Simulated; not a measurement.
# In2H2CO3: a short molecular-dynamics run

A trajectory of In2H2CO3, a defect cell with 8 atoms that was not relaxed first: 60 steps of 0.5 fs under a Nosé-Hoover thermostat at 600 K.

Program: an electronic-structure code. Level of theory: DFT LDA, plane waves, PAW, scalar-relativistic, no spin polarisation. These are calculated values, not measurements.

### 1 Starting point

The cell holds 8 atoms (CH2In2O3): a = 5.478 Å, b = 4.712 Å, c = 3.270 Å, α = 88.22°, β = 89.65°, γ = 88.77°.

Structure file:

```xyz
8
Lattice="5.4779 0.0586 0.0159 0.0508 4.7113 0.0721 0.0099 0.0517 3.2691" Properties=species:S:1:pos:R:3 pbc="T T T"
H     2.8697    1.0217    3.2313
H     0.1196    3.7269    1.7371
O     3.5220    0.1984    3.2427
C     0.7028    0.0621    1.7182
O     2.0841    2.2785    0.1166
O     4.7079    2.4734    1.6859
In    0.0383    1.2485    3.1965
In    2.7202    3.5167    1.8009
```

### 2 Molecular dynamics

The input, input.yaml:

```yaml
crystal:
  lattice:
    - [5.47793, 0.058634, 0.015926]
    - [0.050831, 4.711283, 0.072066]
    - [0.009901, 0.051679, 3.269095]
  atoms:
    - { symbol: H, position: [0.520234, 0.199612, 0.981498] }
    - { symbol: H, position: [0.013622, 0.785247, 0.51398] }
    - { symbol: O, position: [0.64095, 0.023286, 0.988283] }
    - { symbol: C, position: [0.127291, 0.005832, 0.524839] }
    - { symbol: O, position: [0.375968, 0.478697, 0.023268] }
    - { symbol: O, position: [0.853799, 0.508878, 0.500341] }
    - { symbol: In, position: [0.002882, 0.254307, 0.972176] }
    - { symbol: In, position: [0.488789, 0.734518, 0.532302] }
kpoints:
  mp_grid: { grid: [3, 3, 4] }
magnetization:
  spin_polarized: false
scf:
  occupations: { method: cold, width: 0.15 }
hamiltonian:
  pseudopotentials: { kind: paw }
  xc: lda
basis:
  ecutwfc: 420
md:
  timestep: 0.5
  n_steps: 60
  ensemble: nvt_nose_hoover
  temperature: 600.0
  initial_velocities: maxwell_boltzmann
  seed: 761881
```

Run with:

```sh
> dft run input.yaml --threads 2 --pin off --max-ram 2560MiB --backend cpu --events-out ev --progress --plain --runs-dir out
```

What it wrote, cut to the lines that bear on the results:

```text
Warning: md: disabling space-group detection — thermal motion breaks the input geometry's symmetry, so no spatial operation reduces the k-mesh or symmetrises the density; time reversal is kept, so that k and −k are solved as one point where they differ and the mesh holds both, and exact [...]
Warning: RAYON_NUM_THREADS=2 ignored (pool sized by the plan → 2); use --threads N
[...]
Pseudopotentials: kind: paw
Pseudopotential: H, paw, valence charge 1, recommended cutoff 420 eV (normal), H.paw
Pseudopotential: O, paw, valence charge 6, recommended cutoff 420 eV (normal), O.paw
Pseudopotential: C, paw, valence charge 4, recommended cutoff 420 eV (normal), C.paw
Pseudopotential: In, paw, valence charge 13, recommended cutoff 420 eV (normal), In.paw
Functional definition: SPW92
[...]
Crystal: 8 atoms, lattice volume = 84.338 Å³
Basis set: ecut = 420 eV, 1647 PW (Γ)
Bands: 33, of which v1, the nominal top of the filled ones, is band 25 counted from 1 (24 counted from 0)
Symmetry: 1 space group operations
k-points: 19 of 36 (time reversal used)
[...]
SCF iter   1: F=—  HF=-12850.152878 eV  |F-HF|=—  |Δ(HF+E_count)|=         —  Δρ=2.33e-2  dr2=3.44e-1  ethr=1.77e-3  ⟨swp⟩=5.5  Hψ=2577  notcnv=0  defer=20
[...]
md step     0: t =     0.00 fs  T =   600.0 K  F+E_penalty+E_count = -12850.05714457 eV  E_kin = 0.542892 eV  conserved = -12849.51425257 eV  (9 SCF iters)
[...]
md step     2: t =     1.00 fs  T =   627.4 K  F+E_penalty+E_count = -12850.08216028 eV  E_kin = 0.567646 eV  conserved = -12849.51451326 eV  (7 SCF iters)
[...]
md step     3: t =     1.50 fs  T =   635.6 K  F+E_penalty+E_count = -12850.08978324 eV  E_kin = 0.575143 eV  conserved = -12849.51463769 eV  (7 SCF iters)
```

### 3 More of the same log

Output, continued, cut to the lines that bear on the results:

```text
md step     4: t =     2.00 fs  T =   637.8 K  F+E_penalty+E_count = -12850.09182388 eV  E_kin = 0.577089 eV  conserved = -12849.51472845 eV  (7 SCF iters)
[...]
md step    18: t =     9.00 fs  T =   773.5 K  F+E_penalty+E_count = -12850.21462098 eV  E_kin = 0.699917 eV  conserved = -12849.51452606 eV  (3 SCF iters)
[...]
md step    32: t =    16.00 fs  T =   693.9 K  F+E_penalty+E_count = -12850.14369573 eV  E_kin = 0.627898 eV  conserved = -12849.51412462 eV  (3 SCF iters)
[...]
md step    46: t =    23.00 fs  T =   605.4 K  F+E_penalty+E_count = -12850.06578665 eV  E_kin = 0.547795 eV  conserved = -12849.51412888 eV  (3 SCF iters)
[...]
md step    59: t =    29.50 fs  T =   479.4 K  F+E_penalty+E_count = -12849.95348201 eV  E_kin = 0.433736 eV  conserved = -12849.51405640 eV  (3 SCF iters)
[...]
Entropy (-TS):   0.002769 eV (0.346 meV/atom)
Fermi energy:    7.720200 eV
Step filling:    the computed levels leave a gap of 0.0229 eV = 0.2 smearing widths at the electron count; against every level under it full and every level over it empty, smearing changes F+E_penalty+E_count by -0.706 meV and its σ→0 estimate by -1.629 meV
[...]
--- Forces (eV/Å), atoms counted from 1 ---
  atom   1  H      0.48918467     0.58186492     0.32174649
  atom   2  H     -0.10465913     0.31067323     0.10593296
  atom   3  O      0.30094290     0.26327584    -0.33662576
  atom   4  C     -0.58152816     2.17595292     0.08967483
  atom   5  O      0.20494823    -0.24087322    -0.32819898
  atom   6  O     -0.59345063    -1.22214250     0.48153652
  atom   7  In     0.03694794    -1.34299938    -0.54729205
  atom   8  In     0.24758336    -0.52573868     0.21322864
[...]
--- MD trajectory: 60 steps, t = 0.0 → 30.0 fs ---
  final state: T = 466.3 K   F+E_penalty+E_count = -12849.94173460 eV   E_kin = 0.421919 eV
  conserved energy: peak-to-peak 1.283e-3 eV (1.604e-4 eV/atom) over 30.0 fs
```

Run time: 2.6 min. Hardware: 2 threads of an Arm CPU, shared host; peak memory 0.42 GiB.

### 4 Frames and traces

The trajectory, every 3 steps (energies from step 0); msd is the mean square displacement from the start, the centre of mass held:

| time (fs) | T (K) | potential energy change (meV/atom) | conserved energy change (meV/atom) | msd H (Å²) | msd C (Å²) | msd O (Å²) | msd In (Å²) |
| --- | --- | --- | --- | --- | --- | --- | --- |
| 0.0 | 600 | 0.0 | 0.00 | 0.000 | 0.000 | 0.000 | 0.000 |
| 1.5 | 636 | -4.1 | -0.05 | 0.002 | 0.000 | 0.000 | 0.000 |
| 3.0 | 621 | -2.4 | -0.05 | 0.007 | 0.001 | 0.001 | 0.000 |
| 4.5 | 575 | 2.9 | 0.07 | 0.012 | 0.003 | 0.002 | 0.000 |
| 6.0 | 617 | -1.9 | 0.04 | 0.014 | 0.005 | 0.004 | 0.000 |
| 7.5 | 725 | -14.2 | -0.07 | 0.014 | 0.008 | 0.006 | 0.001 |
| 9.0 | 774 | -19.7 | -0.03 | 0.019 | 0.012 | 0.008 | 0.001 |
| 10.5 | 771 | -19.4 | 0.01 | 0.029 | 0.018 | 0.010 | 0.001 |
| 12.0 | 757 | -17.9 | 0.01 | 0.042 | 0.026 | 0.013 | 0.002 |
| 13.5 | 739 | -15.8 | 0.01 | 0.056 | 0.035 | 0.015 | 0.002 |
| 15.0 | 714 | -13.0 | 0.01 | 0.069 | 0.046 | 0.018 | 0.003 |
| 16.5 | 684 | -9.7 | 0.02 | 0.080 | 0.059 | 0.020 | 0.004 |
| 18.0 | 655 | -6.5 | 0.02 | 0.089 | 0.072 | 0.022 | 0.004 |
| 19.5 | 633 | -4.0 | 0.02 | 0.095 | 0.087 | 0.024 | 0.005 |
| 21.0 | 618 | -2.4 | 0.02 | 0.099 | 0.101 | 0.026 | 0.006 |
| 22.5 | 608 | -1.4 | 0.02 | 0.103 | 0.115 | 0.028 | 0.007 |
| 24.0 | 598 | -0.3 | 0.01 | 0.109 | 0.127 | 0.029 | 0.009 |
| 25.5 | 580 | 1.7 | 0.01 | 0.119 | 0.137 | 0.029 | 0.010 |
| 27.0 | 549 | 5.2 | 0.01 | 0.135 | 0.145 | 0.030 | 0.011 |
| 28.5 | 508 | 9.8 | 0.02 | 0.155 | 0.150 | 0.030 | 0.013 |
| 30.0 | 466 | 14.4 | 0.03 | 0.178 | 0.152 | 0.030 | 0.014 |

time (fs), T (K) and a bar:
```
      0.0        600 #############
      1.5        636 #################
      2.5        633 ################
      4.0        586 ############
      5.0        575 ###########
      6.5        654 ##################
      8.0        750 ############################
      9.0        774 ##############################
     10.5        771 ##############################
     11.5        762 #############################
     13.0        746 ###########################
     14.5        723 #########################
     15.5        704 #######################
     17.0        674 ####################
     18.5        647 ##################
     19.5        633 ################
     21.0        618 ###############
     22.0        611 ##############
     23.5        602 #############
     25.0        587 ############
     26.0        571 ##########
     27.5        536 #######
     28.5        508 ####
     30.0        466
```

### 5 Frames from the trajectory

Positions (Å) and forces (eV/Å):

```xyz
8
Lattice="5.478 0.059 0.016 0.051 4.711 0.072 0.010 0.052 3.269" Properties=species:S:1:pos:R:3:forces:R:3 pbc="T T T" time_fs=4.0 T=586 dE=0.0126
H     2.808    0.969    3.197   -0.239    1.001    0.342
H     0.151    3.837    1.765   -1.066   -1.347   -0.101
O     3.485    0.220    3.244    0.216   -1.706    0.106
C     0.704    0.020    1.735    1.859   -0.245   -1.430
O     2.084    2.226    0.110   -0.556    1.048    0.094
O     4.717    2.505    1.680   -0.050   -0.583   -0.520
In    0.033    1.248    3.205   -0.869    2.153    2.190
In    2.729    3.521    1.792    0.705   -0.321   -0.680
8
Lattice="5.478 0.059 0.016 0.051 4.711 0.072 0.010 0.052 3.269" Properties=species:S:1:pos:R:3:forces:R:3 pbc="T T T" time_fs=7.5 T=725 dE=-0.1136
H     2.740    1.027    3.210    0.496    0.323    0.398
H     0.077    3.814    1.779   -0.474   -0.591   -0.107
O     3.453    0.227    3.246   -0.178   -1.087    0.062
C     0.722   -0.024    1.734    0.976   -0.496   -1.059
O     2.080    2.188    0.105   -0.541    1.146   -0.025
O     4.725    2.528    1.670   -0.026   -0.729   -0.376
In    0.028    1.250    3.215   -0.819    1.685    1.676
In    2.738    3.525    1.784    0.566   -0.250   -0.569
8
Lattice="5.478 0.059 0.016 0.051 4.711 0.072 0.010 0.052 3.269" Properties=species:S:1:pos:R:3:forces:R:3 pbc="T T T" time_fs=11.0 T=767 dE=-0.1513
H     2.720    1.128    3.267    0.394   -0.026    0.196
H    -0.053    3.714    1.778    0.726    0.332   -0.191
O     3.420    0.226    3.248    0.149   -0.801    0.177
C     0.749   -0.073    1.723   -0.673   -1.151   -0.685
O     2.072    2.158    0.100   -0.398    1.113    0.000
O     4.733    2.547    1.658    0.098   -0.245   -0.142
In    0.022    1.253    3.227   -0.583    0.759    1.125
In    2.747    3.528    1.775    0.286    0.020   -0.479
8
Lattice="5.478 0.059 0.016 0.051 4.711 0.072 0.010 0.052 3.269" Properties=species:S:1:pos:R:3:forces:R:3 pbc="T T T" time_fs=15.0 T=714 dE=-0.1043
H     2.745    1.237    3.356   -0.190   -0.364   -0.227
H    -0.109    3.633    1.751    0.691   -0.003   -0.214
O     3.384    0.217    3.253    0.850   -0.763    0.335
C     0.773   -0.140    1.702   -1.153   -0.197   -0.316
O     2.059    2.135    0.094   -0.162    1.342    0.177
O     4.742    2.566    1.643    0.051   -0.054    0.081
In    0.015    1.258    3.242   -0.237   -0.163    0.557
In    2.757    3.532    1.764    0.149    0.201   -0.393
8
Lattice="5.478 0.059 0.016 0.051 4.711 0.072 0.010 0.052 3.269" Properties=species:S:1:pos:R:3:forces:R:3 pbc="T T T" time_fs=19.0 T=639 dE=-0.0378
H     2.747    1.293    3.412   -0.450   -0.553   -0.478
H    -0.062    3.556    1.693    0.353   -0.045   -0.115
O     3.356    0.201    3.261    1.167   -0.645    0.370
C     0.783   -0.210    1.678   -1.129    0.903   -0.078
O     2.045    2.124    0.090   -0.004    1.440    0.275
O     4.752    2.583    1.629   -0.190   -0.528    0.174
In    0.007    1.263    3.257   -0.007   -0.764    0.137
In    2.768    3.536    1.752    0.260    0.191   -0.285
8
Lattice="5.478 0.059 0.016 0.051 4.711 0.072 0.010 0.052 3.269" Properties=species:S:1:pos:R:3:forces:R:3 pbc="T T T" time_fs=22.5 T=608 dE=-0.0112
H     2.696    1.277    3.404   -0.281   -0.412   -0.434
H     0.024    3.484    1.627    0.046    0.007   -0.042
O     3.341    0.181    3.270    1.090   -0.467    0.265
C     0.779   -0.262    1.655   -0.853    1.775    0.053
O     2.032    2.126    0.088    0.009    1.207    0.210
O     4.759    2.595    1.617   -0.475   -1.077    0.237
In    0.000    1.266    3.271    0.065   -1.062   -0.126
In    2.778    3.540    1.742    0.400    0.028   -0.163
8
Lattice="5.478 0.059 0.016 0.051 4.711 0.072 0.010 0.052 3.269" Properties=species:S:1:pos:R:3:forces:R:3 pbc="T T T" time_fs=26.0 T=571 dE=0.0217
H     2.614    1.214    3.349    0.101    0.041   -0.154
H     0.118    3.413    1.556   -0.117    0.044   -0.010
O     3.333    0.159    3.282    0.756   -0.173    0.035
C     0.767   -0.297    1.633   -0.613    2.315    0.122
O     2.019    2.136    0.088    0.054    0.588    0.003
O     4.763    2.598    1.608   -0.661   -1.347    0.342
In   -0.007    1.268    3.285    0.062   -1.224   -0.332
In    2.789    3.543    1.732    0.418   -0.245   -0.007
8
Lattice="5.478 0.059 0.016 0.051 4.711 0.072 0.010 0.052 3.269" Properties=species:S:1:pos:R:3:forces:R:3 pbc="T T T" time_fs=30.0 T=466 dE=0.1154
H     2.538    1.153    3.267    0.489    0.582    0.322
H     0.210    3.341    1.474   -0.105    0.311    0.106
O     3.331    0.132    3.295    0.301    0.263   -0.337
C     0.746   -0.309    1.609   -0.582    2.176    0.090
O     2.006    2.153    0.088    0.205   -0.241   -0.328
O     4.762    2.591    1.600   -0.593   -1.222    0.482
In   -0.015    1.269    3.300    0.037   -1.343   -0.547
In    2.801    3.547    1.720    0.248   -0.526    0.213
```

### 6 Summary of results

```
                              quantity                                   value
                                length                      60 steps of 0.5 fs
      temperature, first and last step                           600 and 466 K
              temperature, second half           mean 602 K, from 466 to 714 K
         potential energy, second half              -1 meV/atom from the start
largest change of the conserved energy                           0.09 meV/atom
 mean square displacement, second half  H 0.111, C 0.109, O 0.026, In 0.008 Å²
```

What this shows: Against a set 600 K the second half averages 602 K, going from 714 to 466 K over that half. The conserved energy strays from its start by at most 0.09 meV/atom, 0.1 % of the mean kinetic energy, so a step of 0.5 fs is short enough over this time. No atom gets farther than 0.48 Å from its start, with the drift of the whole removed, against a typical distance of 1.8 Å between sites at the start. A run of 30 fs with 8 atoms shows the motion but fixes no equilibrium value. The nuclei move classically, without zero-point motion, which matters most for hydrogen. The k-mesh is coarse for this cell.
